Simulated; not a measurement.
**Al2Cl: what a guessed cell relaxes into**

The task: take a trial cell of Al2Cl to zero force and stress.

Computed with an electronic-structure code (DFT PBE, scalar-relativistic, plane waves, PAW, unless a step's input says otherwise).

### 1 Starting point

The structure is cubic, space group Fm-3m (No. 225). The conventional cell has a = 6.317 Å, b = 6.317 Å, c = 6.317 Å, α = 90.00°, β = 90.00°, γ = 90.00°. Around Al (site symmetry -43m) lie 4 Cl at 2.74 Å. Cl (site symmetry m-3m) is surrounded by 8 Al at 2.74 Å.

Structure file:

```cif
data_structure
_symmetry_space_group_name_H-M 'Fm-3m'
_symmetry_Int_Tables_number 225
_cell_length_a 6.3174
_cell_length_b 6.3174
_cell_length_c 6.3174
_cell_angle_alpha 90.000
_cell_angle_beta 90.000
_cell_angle_gamma 90.000
_cell_volume 252.12
loop_
_atom_site_label
_atom_site_type_symbol
_atom_site_symmetry_multiplicity
_atom_site_Wyckoff_symbol
_atom_site_fract_x
_atom_site_fract_y
_atom_site_fract_z
_atom_site_occupancy
Al1 Al 8 c 0.25000 0.75000 0.75000 1
Cl1 Cl 4 a 0.00000 0.00000 0.00000 1
```

The cell is invented: species swapped into a database cell of Al2Au (Fm-3m, No. 225), with Cl on the Au sites. Its size is a rough estimate.

### 2 Probe: one point on a coarse mesh

Contents of input.yaml:

```yaml
crystal:
  lattice:
    - [0.0, 3.15867561, 3.15867561]
    - [3.15867561, 0.0, 3.15867561]
    - [3.15867561, 3.15867561, 0.0]
  atoms:
    - { symbol: Al, position: [0.25, 0.25, 0.25] }
    - { symbol: Al, position: [0.75, 0.75, 0.75] }
    - { symbol: Cl, position: [0.0, 0.0, 0.0] }
basis:
  ecutwfc: 420
kpoints:
  mp_grid: { grid: [6, 6, 6] }
hamiltonian:
  xc: pbe
scf:
  occupations: { method: gaussian, width: 0.1 }
  lower_state_search: "off"
output:
  forces: true
  stress: true
  eigenvalues: true
```

Launch:

```
$ dft run input.yaml --threads 1 --pin off --max-ram 2048MiB --backend cpu --events-out ev --progress --plain --runs-dir out
```

What it wrote, shortened:

```text
[...]
SCF converged after 6 iterations
Free energy (F): -2152.497428 eV
[...]
E sigma→0 (E₀):  -2152.492662 eV
Entropy (-TS):   -0.009532 eV (-3.177 meV/atom)
Fermi energy:    6.178428 eV
[...]
--- Forces (eV/Å), atoms counted from 1 ---
  atom   1  Al     0.00000000     0.00000000     0.00000000
  atom   2  Al     0.00000000    -0.00000000     0.00000000
  atom   3  Cl    -0.00000000    -0.00000000    -0.00000000
[...]
--- Stress (GPa, compression-positive) ---
       10.083111      -0.000000      -0.000000
       -0.000000      10.083111      -0.000000
        0.000000      -0.000000      10.083111
  P = ⅓ Tr σ = 10.0831 GPa (100.831 kbar)
--- Band table (eV; the first three rows and the last of 16) ---
  k-point 0: bands = ["-11.3945", "0.3975", "0.4574", "0.4574", "0.4574", "6.3430", "6.3430", "6.3430", "7.3227", "10.8123", "10.8123"]
[...]
```

Run time: 0.95 s. Hardware: 1 thread of Arm Neoverse V1, shared host; peak memory 0.27 GiB.

From the probe: pressure 10.1 GPa, largest force 0.00 eV/Å, gap on this mesh none (metal). A cheap, loose relaxation comes first.

### 3 A loose first relaxation

input.yaml, as its differences from that of step 2:

```diff
@@ -22 +22,6 @@
   eigenvalues: true
+relax:
+  adjacent_minimum: "off"
+  f_tol: 0.04
+  max_steps: 70
+  cell: { stress_tol: 0.4 }
```

Launch:

```
$ dft run input.yaml --threads 1 --pin off --max-ram 2048MiB --backend cpu --events-out ev --progress --plain --runs-dir out
```

What it wrote:

```text
Warning: RAYON_NUM_THREADS=1 ignored (pool sized by the plan → 1); use --threads N
Engine: dft, aarch64-unknown-linux-gnu
Pseudopotentials: kind: paw
Pseudopotential: Al, paw, valence charge 3, recommended cutoff 420 eV (normal), Al.paw
Pseudopotential: Cl, paw, valence charge 7, recommended cutoff 420 eV (normal), Cl.paw
Functional definition: PBE
  parameter kappa = 0.804
  parameter beta = 0.06672455060314922
  exchange = pbe_x(kappa = kappa, mu = beta*pi^2/3)
  correlation = pbe_c(beta = beta)
Crystal: 3 atoms, lattice volume = 63.030 Å³
Basis set: ecut = 420 eV, 1243 PW (Γ), exchange–correlation on 60×60×60 points (8 copies of the dense FFT grid, shifted against one another)
Bands: 11, of which v1, the nominal top of the filled ones, is band 7 counted from 1 (6 counted from 0)
Symmetry: 48 space group operations
Space group: Fm-3m (ITA 225), of the structure as read, at distance tolerance 4.0e-5 Å
k-points: 16 of 216
Non-local potential: Al, projectors of the file, l = 0: 2, l = 1: 2, l = 2: 1
Non-local potential: Cl, projectors of the file, l = 0: 2, l = 1: 2, l = 2: 2
PAW form: soft (Blöchl's): semilocal exchange-correlation on the pseudo side does not see the compensation charge
PAW one-centre angular grid: Al, 110 points (default); XC on 64 Gauss nodes
PAW one-centre angular grid: Cl, 110 points (default); XC on 64 Gauss nodes
Initial density: superposition of atomic densities (neutral atoms: chi_scale 0, normalization atom), corrected by the library's trained network
Initial wavefunctions: pseudopotential atomic-orbital guess
Functional: x = pbe(κ = 0.804, μ = 0.2195149727645171), c = pbe(β = 0.06672455060314922)
SCF iter   1: F=—  HF=-2152.522493 eV  |F-HF|=—  |Δ(HF+E_count)|=         —  Δρ=9.00e-3  dr2=9.55e-2  ethr=1.77e-3  ⟨swp⟩=5.4  Hψ=1207  notcnv=0
preconditioner: auto → Kerker (q_TF=auto, 2.097 Å⁻¹)  [metal: Δε(μ)=0.047 eV  Ē_g=7.524 eV  σ=0.100 eV  W_gap=0.26  n_scr=14 (ndim 8)  ℏωp=15.5 eV  f_vac=0.000  D(μ)=1.76/eV (n_scr^D=14)]
SCF iter   2: F=—  HF=-2152.499408 eV  |F-HF|=—  |Δ(HF+E_count)|=   2.31e-2  Δρ=3.35e-3  dr2=1.17e-2  ethr=7.35e-4  ⟨swp⟩=1.2  Hψ=308  notcnv=0
SCF iter   3: F=—  HF=-2152.497412 eV  |F-HF|=—  |Δ(HF+E_count)|=   2.00e-3  Δρ=1.33e-3  dr2=1.04e-3  ethr=9.03e-5  ⟨swp⟩=2.1  Hψ=244  notcnv=0
SCF iter   4: F=—  HF=-2152.497446 eV  |F-HF|=—  |Δ(HF+E_count)|=   3.41e-5  Δρ=1.66e-4  dr2=1.63e-5  ethr=7.97e-6  ⟨swp⟩=2.0  Hψ=240  notcnv=0
SCF iter   5: F=—  HF=-2152.497427 eV  |F-HF|=—  |Δ(HF+E_count)|=   1.83e-5  Δρ=3.68e-5  dr2=8.59e-7  ethr=1.26e-7  ⟨swp⟩=2.4  Hψ=279  notcnv=0
SCF iter   6: F=-2152.497428 eV  HF=-2152.497428 eV  |F-HF|=1.04e-8  |Δ(HF+E_count)|=   5.19e-8  Δρ=8.36e-6  dr2=9.69e-8  ethr=7.69e-10  ⟨swp⟩=5.8  Hψ=911  notcnv=0
SCF 1 converged in 6 iterations: F = -2152.497428 eV  dr2 = 9.69e-8
relax step   1: F+E_penalty+E_count = -2152.49742751 eV  Δ(F+E_penalty+E_count) = +0.000e0 eV  max|allowed force component| = 9.637e-18 eV/Å  Δτ_max = 0.0000 Å  P = +10.083 GPa  Ω = 63.030 Å³  (6 SCF iters, dr2 threshold 1.00e-7 eV, accepted)
Crystal: 3 atoms, lattice volume = 72.704 Å³
Basis set: ecut = 420 eV, 1411 PW (Γ), exchange–correlation on 60×60×60 points (8 copies of the dense FFT grid, shifted against one another)
Initial density: handed on by an earlier stage of this run
Initial wavefunctions: those handed on with the density
iter 1 solved again at ethr=3.45e-4 eV; its pass at ethr=3.10e-3 eV (dr2=4.49e-2 eV) is discarded
SCF iter   1: F=—  HF=-2152.919907 eV  |F-HF|=—  |Δ(HF+E_count)|=         —  Δρ=5.26e-3  dr2=4.67e-2  ethr=3.45e-4  ⟨swp⟩=1.0  Hψ=1390  notcnv=0
preconditioner: auto → Kerker (q_TF=auto, 2.048 Å⁻¹)  [metal: Δε(μ)=0.075 eV  Ē_g=6.942 eV  σ=0.100 eV  W_gap=0.40  n_scr=14 (ndim 8)  ℏωp=14.4 eV  f_vac=0.000  D(μ)=1.65/eV (n_scr^D=14)]
SCF iter   2: F=—  HF=-2152.908164 eV  |F-HF|=—  |Δ(HF+E_count)|=   1.17e-2  Δρ=2.38e-3  dr2=8.95e-3  ethr=3.45e-4  ⟨swp⟩=1.9  Hψ=241  notcnv=0
SCF iter   3: F=—  HF=-2152.906274 eV  |F-HF|=—  |Δ(HF+E_count)|=   1.89e-3  Δρ=9.70e-4  dr2=1.03e-3  ethr=6.88e-5  ⟨swp⟩=2.0  Hψ=251  notcnv=0
SCF iter   4: F=—  HF=-2152.906160 eV  |F-HF|=—  |Δ(HF+E_count)|=   1.14e-4  Δρ=1.69e-4  dr2=4.22e-5  ethr=7.92e-6  ⟨swp⟩=1.9  Hψ=248  notcnv=0
SCF iter   5: F=—  HF=-2152.906192 eV  |F-HF|=—  |Δ(HF+E_count)|=   3.20e-5  Δρ=4.77e-5  dr2=3.21e-6  ethr=3.25e-7  ⟨swp⟩=1.9  Hψ=250  notcnv=0
SCF iter   6: F=-2152.906192 eV  HF=-2152.906192 eV  |F-HF|=3.33e-8  |Δ(HF+E_count)|=   6.13e-7  Δρ=1.19e-5  dr2=1.20e-7  ethr=2.31e-9  ⟨swp⟩=5.6  Hψ=930  notcnv=0
SCF 2 converged in 6 iterations: F = -2152.906192 eV  dr2 = 1.20e-7
relax step   2: F+E_penalty+E_count = -2152.90619225 eV  Δ(F+E_penalty+E_count) = -4.088e-1 eV  max|allowed force component| = 8.635e-17 eV/Å  Δτ_max = 0.0000 Å  P = +3.871 GPa  Ω = 72.704 Å³  energy of the carried Pulay correction = -8.260e-4 eV  (6 SCF iters, dr2 threshold 3.00e-7 eV, accepted)
Crystal: 3 atoms, lattice volume = 80.369 Å³
Basis set: ecut = 420 eV, 1591 PW (Γ), exchange–correlation on 60×60×60 points (8 copies of the dense FFT grid, shifted against one another)
iter 1 solved again at ethr=1.28e-4 eV; its pass at ethr=3.10e-3 eV (dr2=1.66e-2 eV) is discarded
SCF iter   1: F=—  HF=-2153.021542 eV  |F-HF|=—  |Δ(HF+E_count)|=         —  Δρ=2.92e-3  dr2=1.76e-2  ethr=1.28e-4  ⟨swp⟩=1.0  Hψ=1395  notcnv=0
preconditioner: auto → none  [insulator: Δε(μ)=0.179 eV  Ē_g=6.549 eV  σ=0.100 eV  W_gap=0.79  n_scr=14 (ndim 8)  ℏωp=13.7 eV  f_vac=0.000  D(μ)=1.28/eV (n_scr^D=8)  ε∞_Penn≈5.4]
SCF iter   2: F=—  HF=-2153.016973 eV  |F-HF|=—  |Δ(HF+E_count)|=   4.57e-3  Δρ=1.10e-3  dr2=2.16e-3  ethr=1.28e-4  ⟨swp⟩=1.9  Hψ=243  notcnv=0
SCF iter   3: F=—  HF=-2153.016446 eV  |F-HF|=—  |Δ(HF+E_count)|=   5.27e-4  Δρ=2.01e-4  dr2=3.25e-5  ethr=1.66e-5  ⟨swp⟩=2.2  Hψ=257  notcnv=0
SCF iter   4: F=—  HF=-2153.016518 eV  |F-HF|=—  |Δ(HF+E_count)|=   7.19e-5  Δρ=1.99e-5  dr2=1.71e-7  ethr=2.50e-7  ⟨swp⟩=2.0  Hψ=274  notcnv=0
iter 5 did not close the SCF: its close was put off for the readings that it lacked (scf_convergence_deferred on its scf_iter line)
SCF iter   5: F=-2153.016519 eV  HF=-2153.016519 eV  |F-HF|=3.89e-10  |Δ(HF+E_count)|=   2.36e-7  Δρ=9.19e-7  dr2=6.32e-10  ethr=1.32e-9  ⟨swp⟩=2.1  Hψ=261  notcnv=0
SCF iter   6: F=-2153.016519 eV  HF=-2153.016519 eV  |F-HF|=5.00e-12  |Δ(HF+E_count)|=  9.31e-10  Δρ=9.24e-8  dr2=5.24e-12  ethr=4.86e-12  ⟨swp⟩=1.2  Hψ=563  notcnv=0
SCF 3 converged in 6 iterations: F = -2153.016519 eV  dr2 = 5.24e-12
relax step   3: F+E_penalty+E_count = -2153.01651852 eV  Δ(F+E_penalty+E_count) = -1.103e-1 eV  max|allowed force component| = 1.118e-16 eV/Å  Δτ_max = 0.0000 Å  P = +0.910 GPa  Ω = 80.369 Å³  energy of the carried Pulay correction = -1.402e-3 eV  (6 SCF iters, dr2 threshold 3.00e-7 eV, accepted)
Crystal: 3 atoms, lattice volume = 83.059 Å³
Basis set: ecut = 420 eV, 1639 PW (Γ), exchange–correlation on 60×60×60 points (8 copies of the dense FFT grid, shifted against one another)
iter 1 solved again at ethr=1.48e-5 eV; its pass at ethr=3.10e-3 eV (dr2=1.92e-3 eV) is discarded
SCF iter   1: F=—  HF=-2153.025328 eV  |F-HF|=—  |Δ(HF+E_count)|=         —  Δρ=9.46e-4  dr2=1.96e-3  ethr=1.48e-5  ⟨swp⟩=1.0  Hψ=1318  notcnv=0
preconditioner: auto → none  [insulator: Δε(μ)=0.205 eV  Ē_g=6.396 eV  σ=0.100 eV  W_gap=0.83  n_scr=14 (ndim 8)  ℏωp=13.5 eV  f_vac=0.000  D(μ)=1.24/eV (n_scr^D=8)  ε∞_Penn≈5.5]
SCF iter   2: F=—  HF=-2153.024814 eV  |F-HF|=—  |Δ(HF+E_count)|=   5.14e-4  Δρ=3.50e-4  dr2=2.40e-4  ethr=1.48e-5  ⟨swp⟩=1.9  Hψ=241  notcnv=0
SCF iter   3: F=—  HF=-2153.024819 eV  |F-HF|=—  |Δ(HF+E_count)|=   4.41e-6  Δρ=6.10e-5  dr2=3.54e-6  ethr=1.84e-6  ⟨swp⟩=2.2  Hψ=257  notcnv=0
iter 4 did not close the SCF: its close was put off for the readings that it lacked (scf_convergence_deferred on its scf_iter line)
SCF iter   4: F=-2153.024819 eV  HF=-2153.024819 eV  |F-HF|=2.39e-8  |Δ(HF+E_count)|=   2.79e-7  Δρ=6.48e-6  dr2=1.84e-8  ethr=2.73e-8  ⟨swp⟩=2.0  Hψ=271  notcnv=0
iter 5 did not close the SCF: its close was put off for the readings that it lacked (scf_convergence_deferred on its scf_iter line)
SCF iter   5: F=-2153.024819 eV  HF=-2153.024819 eV  |F-HF|=4.87e-11  |Δ(HF+E_count)|=   2.75e-8  Δρ=3.73e-7  dr2=9.25e-11  ethr=1.41e-10  ⟨swp⟩=2.0  Hψ=265  notcnv=0
SCF iter   6: F=-2153.024819 eV  HF=-2153.024819 eV  |F-HF|=9.09e-13  |Δ(HF+E_count)|=  8.05e-11  Δρ=2.65e-8  dr2=5.84e-13  ethr=1.00e-12  ⟨swp⟩=1.1  Hψ=533  notcnv=0
SCF 4 converged in 6 iterations: F = -2153.024819 eV  dr2 = 5.84e-13
relax step   4: F+E_penalty+E_count = -2153.02481908 eV  Δ(F+E_penalty+E_count) = -8.301e-3 eV  max|allowed force component| = 1.141e-16 eV/Å  Δτ_max = 0.0000 Å  P = +0.122 GPa  Ω = 83.059 Å³  energy of the carried Pulay correction = -1.590e-3 eV  (6 SCF iters, dr2 threshold 3.00e-7 eV, accepted)
Basis set: ecut = 420 eV, 1639 PW (Γ), exchange–correlation on 72×72×72 points (8 copies of the dense FFT grid, shifted against one another)
Initial wavefunctions: pseudopotential atomic-orbital guess (no wavefunctions were taken with the density)
iter 1 solved again at ethr=1.51e-7 eV; its pass at ethr=3.10e-3 eV (dr2=1.96e-5 eV) is discarded
SCF iter   1: F=—  HF=-2153.030531 eV  |F-HF|=—  |Δ(HF+E_count)|=         —  Δρ=1.97e-4  dr2=4.25e-6  ethr=1.51e-7  ⟨swp⟩=3.0  Hψ=1663  notcnv=0
preconditioner: auto → none  [insulator: Δε(μ)=0.204 eV  Ē_g=6.374 eV  σ=0.100 eV  W_gap=0.83  n_scr=14 (ndim 8)  ℏωp=13.5 eV  f_vac=0.000  D(μ)=1.24/eV (n_scr^D=8)  ε∞_Penn≈5.5]
SCF iter   2: F=—  HF=-2153.030604 eV  |F-HF|=—  |Δ(HF+E_count)|=   7.30e-5  Δρ=9.90e-5  dr2=9.62e-7  ethr=3.27e-8  ⟨swp⟩=2.0  Hψ=263  notcnv=0
SCF iter   3: F=—  HF=-2153.030630 eV  |F-HF|=—  |Δ(HF+E_count)|=   2.60e-5  Δρ=4.48e-6  dr2=2.54e-9  ethr=7.40e-9  ⟨swp⟩=2.0  Hψ=280  notcnv=0
iter 4 did not close the SCF: its close was put off for the readings that it lacked (scf_convergence_deferred on its scf_iter line)
SCF iter   4: F=-2153.030630 eV  HF=-2153.030630 eV  |F-HF|=1.01e-10  |Δ(HF+E_count)|=   5.15e-8  Δρ=3.02e-7  dr2=1.82e-11  ethr=1.95e-11  ⟨swp⟩=2.0  Hψ=284  notcnv=0
iter 5 did not close the SCF: its close was put off for the readings that it lacked (scf_convergence_deferred on its scf_iter line)
SCF iter   5: F=-2153.030630 eV  HF=-2153.030630 eV  |F-HF|=1.36e-12  |Δ(HF+E_count)|=  1.08e-10  Δρ=3.88e-8  dr2=1.04e-12  ethr=1.00e-12  ⟨swp⟩=2.1  Hψ=279  notcnv=0
SCF iter   6: F=-2153.030630 eV  HF=-2153.030630 eV  |F-HF|=4.55e-13  |Δ(HF+E_count)|=  1.82e-12  Δρ=6.09e-9  dr2=1.89e-14  ethr=1.00e-12  ⟨swp⟩=1.0  Hψ=416  notcnv=0
SCF 5 converged in 6 iterations: F = -2153.030630 eV  dr2 = 1.89e-14
relax step   5: F+E_penalty+E_count = -2153.03063048 eV  Δ(F+E_penalty+E_count) = -5.811e-3 eV  max|allowed force component| = 9.098e-17 eV/Å  Δτ_max = 0.0000 Å  P = +0.199 GPa  Ω = 83.059 Å³  stress off target by 1.99e-1 GPa  SCF on the basis re-selected at this cell (its energy is not comparable with the rows above)  (6 SCF iters)
basis re-selected at this cell: Δ(F+E_penalty+E_count) = -5.811e-3 eV, ΔP = +0.077 GPa vs the last step (what re-selecting the basis moved, of the pressure what is left beyond the Pulay correction that the steps carried, after the strain that the cell walked since its last selection, with what the two solves' SCF thresholds leave and, on support functions, any second-order correction that the steps lacked; it is no measure of the basis error at this ecutwfc). The dense FFT grid was sized anew with the basis: this SCF ran on 36×36×36 points, the steps before it on 30×30×30, so part of this shift can come from that change (see relax.cell in the input reference). This SCF's stress stands 1.99e-1 GPa from its target on what of the cell is left free (relax.cell.stress_tol is 4.00e-1 GPa) and its largest allowed force component is 9.10e-17 eV/Å (relax.f_tol is 4.00e-2 eV/Å): within both
SCF converged after 6 iterations
Free energy (F): -2153.030630 eV
Harris-Foulkes:  -2153.030630 eV  (|F-HF|=4.55e-13)
Internal energy: -2153.024454 eV  (E = F + TS)
E sigma→0 (E₀):  -2153.027542 eV
Entropy (-TS):   -0.006177 eV (-2.059 meV/atom)
Fermi energy:    4.032730 eV
--- Per-component energies (eV) ---
  E_band       = -26.382887
  E_kinetic    = 195.489888
  E_local      = -335.758888  (includes V_loc(G=0)·N_el)
  E_nonlocal   = 52.243645
  E_hartree    = 118.608451
  E_xc         = -180.996986
  E_vxc        = -172.320428  (∫ρ·V_xc dr)
  E_paw        = -1592.864200  (= ΣΔE_a)
  E_vpaw       = -3.254095  (= ΣTr[D̂ρ^β])
  E_aug_tail   = 0.000088  (compensation charges beyond the density's cutoff)
  E_ewald      = -409.746452
  E_smearing   = -0.006177  (= −TS)
  E_closure    = 0.000000  (closes the sum)
  Σ components = -2153.030630   (vs F -2153.030630, Δ=0.00e0)
--- Forces (eV/Å), atoms counted from 1 ---
  atom   1  Al    -0.00000000    -0.00000000    -0.00000000
  atom   2  Al     0.00000000     0.00000000     0.00000000
  atom   3  Cl    -0.00000000    -0.00000000     0.00000000
  max |Σ_I F_I| component: 9.25e-18 eV/Å
--- Stress (GPa, compression-positive) ---
        0.199395      -0.000000      -0.000000
       -0.000000       0.199395      -0.000000
       -0.000000      -0.000000       0.199395
  P = ⅓ Tr σ = 0.1994 GPa (1.994 kbar)
--- Band table (eV; the first three rows and the last of 16) ---
  k-point 0: bands = ["-12.5137", "-1.7795", "-0.8659", "-0.8659", "-0.8659", "3.2589", "4.2390", "4.2390", "4.2390", "8.2747", "8.2747"]
  k-point 1: bands = ["-12.4897", "-2.2700", "-0.9222", "-0.9222", "-0.3212", "2.3601", "4.4402", "4.4402", "5.5270", "7.2371", "7.2371"]
  k-point 2: bands = ["-12.4408", "-2.7717", "-1.0258", "-1.0258", "-0.1192", "2.3734", "4.7157", "4.7157", "6.1188", "6.8973", "6.8973"]
  k-point 15: bands = ["-12.3843", "-2.7311", "-2.0217", "-1.4951", "1.5291", "2.5126", "2.9885", "4.4891", "6.0367", "7.3685", "9.0485"]
--- Relaxed structure (4 steps of the walk, 4 accepted, 1 SCFs on fresh bases) ---
  F+E_penalty+E_count = -2153.03063048 eV   max|allowed force component| = 9.098e-17 eV/Å   (the final SCF, on the basis selected at the relaxed cell)
  cell:  # Å, volume = 83.0595 Å³
    - [3.4393761222045233e-34, 3.463004790062172, 3.463004790062171]
    - [3.463004790062172, 6.2905950429556695e-34, 3.463004790062171]
    - [3.463004790062172, 3.463004790062172, 2.8651515786535943e-34]
  atoms:
    - { symbol: Al, position: [0.25, 0.25, 0.24999999999999994] }
    - { symbol: Al, position: [0.75, 0.75, 0.7499999999999998] }
    - { symbol: Cl, position: [2.2659404714763006e-33, -1.714433891246854e-33, -1.364687683746261e-33] }
```

It took 5.3 s on 1 thread of Arm Neoverse V1, shared host; peak memory 0.32 GiB.

Relaxation path:

```
step  energy from step 1 (eV/cell)  largest force component (eV/Å)  pressure (GPa)  volume (Å³)
   1                        0.0000                          0.0000           10.08        63.03
   2                       -0.4088                          0.0000            3.87        72.70
   3                       -0.5191                          0.0000            0.91        80.37
   4                       -0.5274                          0.0000            0.12        83.06
   5                       -0.5332                          0.0000            0.20        83.06
```

Step 1 is the start. Step 5 repeats the geometry before it on a plane-wave basis chosen anew for that cell, so its energy need not be comparable with the rows above.

Lengths and angles in the start's conventional setting:

|  | before | after | change |
| --- | --- | --- | --- |
| a (Å) | 6.317 | 6.926 | +9.6 % |
| b (Å) | 6.317 | 6.926 | +9.6 % |
| c (Å) | 6.317 | 6.926 | +9.6 % |
| volume (Å³/atom) | 21.01 | 27.69 | +31.8 % |
| shortest distance (Å) | 2.735 | 2.999 | +9.6 % |
| space group (0.01 Å) | Fm-3m | Fm-3m | same |

Forces and stress were held to the start's 48 operations: a distortion of lower symmetry was not tested.

(Continued in part 2 of 2.)
